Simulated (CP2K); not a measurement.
# SiCl3 (SMILES Cl[Si](Cl)Cl) at AM1

What is the vertical doublet–quartet gap of SiCl3 at AM1? 

The calculation is run with CP2K 2026.2.

6 further runs of the same task are left out: 5 that didn't finish, 1 set aside as unsound or not needed. Runs told in other sessions of the task aren't counted.

## (1) The structure to begin with

SiCl3 has 4 atoms, charge 0, and is taken as a doublet. As SMILES, `Cl[Si](Cl)Cl`. The coordinates come from a PBE0-D4/def2-TZVP relaxation.

Bond lengths: Cl1–Si2 2.043 Å, Si2–Cl3 2.043 Å, Si2–Cl4 2.043 Å. Angles: Cl1–Si2–Cl3 109.4°, Cl1–Si2–Cl4 109.4°, Cl3–Si2–Cl4 109.5°.

## (2) A single-point energy at AM1

calc.inp

```
&GLOBAL
   PROJECT calc
   RUN_TYPE ENERGY
   PRINT_LEVEL MEDIUM
&END GLOBAL

&FORCE_EVAL
   METHOD QUICKSTEP
   &DFT
      MULTIPLICITY 2
      UNRESTRICTED_KOHN_SHAM T
      &QS
         METHOD AM1
         EPS_DEFAULT 1.0E-10
         &SE
            &COULOMB
               CUTOFF [angstrom] 50
               RC_RANGE [angstrom] 0
            &END COULOMB
            &EXCHANGE
               CUTOFF [angstrom] 50
               RC_RANGE [angstrom] 0
            &END EXCHANGE
         &END SE
      &END QS
      # cluster boundary conditions
      &POISSON
         PERIODIC NONE
         POISSON_SOLVER ANALYTIC
      &END POISSON
      &SCF
         SCF_GUESS ATOMIC
         EPS_SCF 1.0E-07
         MAX_SCF 80
         &DIAGONALIZATION
            ALGORITHM STANDARD
         &END DIAGONALIZATION
         &MIXING
            METHOD DIRECT_P_MIXING
            ALPHA 0.4
         &END MIXING
      &END SCF
      # extra output
      &PRINT
         &MOMENTS
            PERIODIC F
            REFERENCE COM
            MAX_MOMENT 1
         &END MOMENTS
         &MO ON
            ENERGIES T
            OCCUPATION_NUMBERS T
            NDIGITS 6
            &EACH
               QS_SCF 0
            &END EACH
            ADD_LAST NUMERIC
         &END MO
         &HIRSHFELD OFF
         &END HIRSHFELD
      &END PRINT
   &END DFT
   &SUBSYS
      &CELL
         ABC 11.2 10 10.6
         PERIODIC NONE
      &END CELL
      &COORD
         UNIT bohr
         Cl    -2.8814544    -1.1179620     1.9466069
         Si     0.2193972     0.7358594     0.5869489
         Cl     3.2025189    -1.7079345     0.4138500
         Cl    -0.5404617     2.0898481    -2.9474058
      &END COORD
      &TOPOLOGY
         &CENTER_COORDINATES
         &END CENTER_COORDINATES
      &END TOPOLOGY
   &END SUBSYS
&END FORCE_EVAL
```

Launch:

```
$ OMP_NUM_THREADS=1 cp2k.psmp calc.inp > calc.out
```

Log:

```text
CP2K| version string:                                       CP2K version 2026.2
[...]
 GLOBAL| Method name                                                        CP2K
[...]
 GLOBAL| Run type                                                         ENERGY
[...]
                             - Atoms:                                          4
[...]
                             - Spherical basis functions:                     16
[...]
 Number of electrons:                                                         13
[...]
     1 P_Mix/Diag. 0.40E+00    0.0     0.37271728       -42.2001249076 -4.22E+01
[...]
    22 DIIS/Diag.  0.99E-07    0.0     0.00000008       -44.4353517975 -5.26E-13
  *** SCF run converged in    22 steps ***
  Core-core repulsion energy [eV]:                           1129.70373340845981
  Core Hamiltonian energy [eV]:                             -2002.55448317555374
  Two-electron integral energy [eV]:                         -672.59332959044411
  Electronic energy [eV]:                                   -2338.85114797077586
  Total energy [eV]:                                        -1209.14741456231604
  Atomic reference energy [eV]:                              1204.06864573300413
  Heat of formation [kcal/mol]:                              -117.11920079483856
[...]
 SE_DIPOLE| Moment [Debye]         -0.36042805      -1.20850019      -0.96375747
 SE_DIPOLE| Derivative [a.u.]       0.00000000       0.00000000       0.00000000
 ENERGY| Total FORCE_EVAL ( QS ) energy [hartree]            -44.435351797478859
[...]
```

It took 0.22 s on 1 thread of Arm Neoverse V1, shared host.

## (3) The quartet, same level

mol.inp

```
&FORCE_EVAL
 METHOD Quickstep
 &DFT
  CHARGE 0
  MULTIPLICITY 4
  UKS T
  &QS
   METHOD AM1
   EPS_DEFAULT 1.0E-10
   &SE
    &COULOMB
     CUTOFF [angstrom] 50
     RC_RANGE [angstrom] 0
    &END
    &EXCHANGE
     CUTOFF [angstrom] 50
     RC_RANGE [angstrom] 0
    &END
   &END
  &END
  &POISSON
   PERIODIC NONE
   POISSON_SOLVER ANALYTIC
  &END
  &SCF
   SCF_GUESS ATOMIC
   EPS_SCF 1.0E-07
   MAX_SCF 40
   &OT ON
    MINIMIZER CG
    PRECONDITIONER FULL_SINGLE_INVERSE
   &END
   &OUTER_SCF
    EPS_SCF 1.0E-07
    MAX_SCF 10
   &END
  &END
  ! extra output
  &PRINT
   &MOMENTS
    PERIODIC F
    REFERENCE COM
    MAX_MOMENT 1
   &END
   &MO_CUBES
    NLUMO 3
    NHOMO -1
    WRITE_CUBE F
   &END
   &HIRSHFELD OFF
   &END
  &END
 &END
 &SUBSYS
  ! box in angstrom
  &CELL
   ABC [angstrom] 11.2 10 10.6
   PERIODIC NONE
  &END
  &COORD
   UNIT bohr
   Cl    -2.8814544    -1.1179620     1.9466069
   Si     0.2193972     0.7358594     0.5869489
   Cl     3.2025189    -1.7079345     0.4138500
   Cl    -0.5404617     2.0898481    -2.9474058
  &END
  &TOPOLOGY
   &CENTER_COORDINATES
   &END
  &END
 &END
&END
&GLOBAL
 PROJECT_NAME mol
 RUN_TYPE ENERGY
 PRINT_LEVEL MEDIUM
&END
```

Launch:

```
$ OMP_NUM_THREADS=1 cp2k.psmp -i mol.inp > mol.out 2>&1
```

Log:

```text
CP2K| version string:                                       CP2K version 2026.2
[...]
 GLOBAL| Method name                                                        CP2K
[...]
 GLOBAL| Run type                                                         ENERGY
[...]
                             - Atoms:                                          4
[...]
                             - Spherical basis functions:                     16
[...]
 Number of electrons:                                                         14
[...]
     1 OT CG       0.80E-01    0.0     0.19235845       -42.1115417727 -4.21E+01
[...]
    14 OT CG       0.37E+00    0.0     0.00000007       -44.3018193125 -1.20E-12
  *** SCF run converged in    14 steps ***
  Core-core repulsion energy [eV]:                           1129.70373340845981
  Core Hamiltonian energy [eV]:                             -1969.78297491775265
  Two-electron integral energy [eV]:                         -730.86913869234843
  Electronic energy [eV]:                                   -2335.21754426392681
  Total energy [eV]:                                        -1205.51381085546700
  Atomic reference energy [eV]:                              1204.06864573300413
  Heat of formation [kcal/mol]:                               -33.32630207198449
[...]
 SE_DIPOLE| Moment [Debye]          0.38014366      -2.45948331       2.45331797
 SE_DIPOLE| Derivative [a.u.]       0.00000000       0.00000000       0.00000000
 *** WARNING in qs_scf_post_se.F:140 :: Printing of MO cube files not ***
 *** implemented for Semi-Empirical method.                           ***
 ENERGY| Total FORCE_EVAL ( QS ) energy [hartree]            -44.301819312471721
[...]
```

Wall time 1.8 s (1 thread of Arm Neoverse V1, shared host).

## (4) Outcome

Level: AM1.

| quantity | value |
| --- | --- |
| doublet: total energy | -44.43535 Eh |
| doublet: dipole moment | 1.59 D |
| doublet: HOMO energy (highest over α and β) | -9.81 eV |
| doublet: heat of formation | -117.1 kcal/mol |
| quartet: total energy | -44.30182 Eh |
| quartet: dipole moment | 3.49 D |
| quartet: heat of formation | -33.3 kcal/mol |
| vertical energy of the quartet above the doublet | 3.634 eV |

**Reading.** At this shape the quartet lies 3.63 eV (84 kcal/mol) above the doublet.
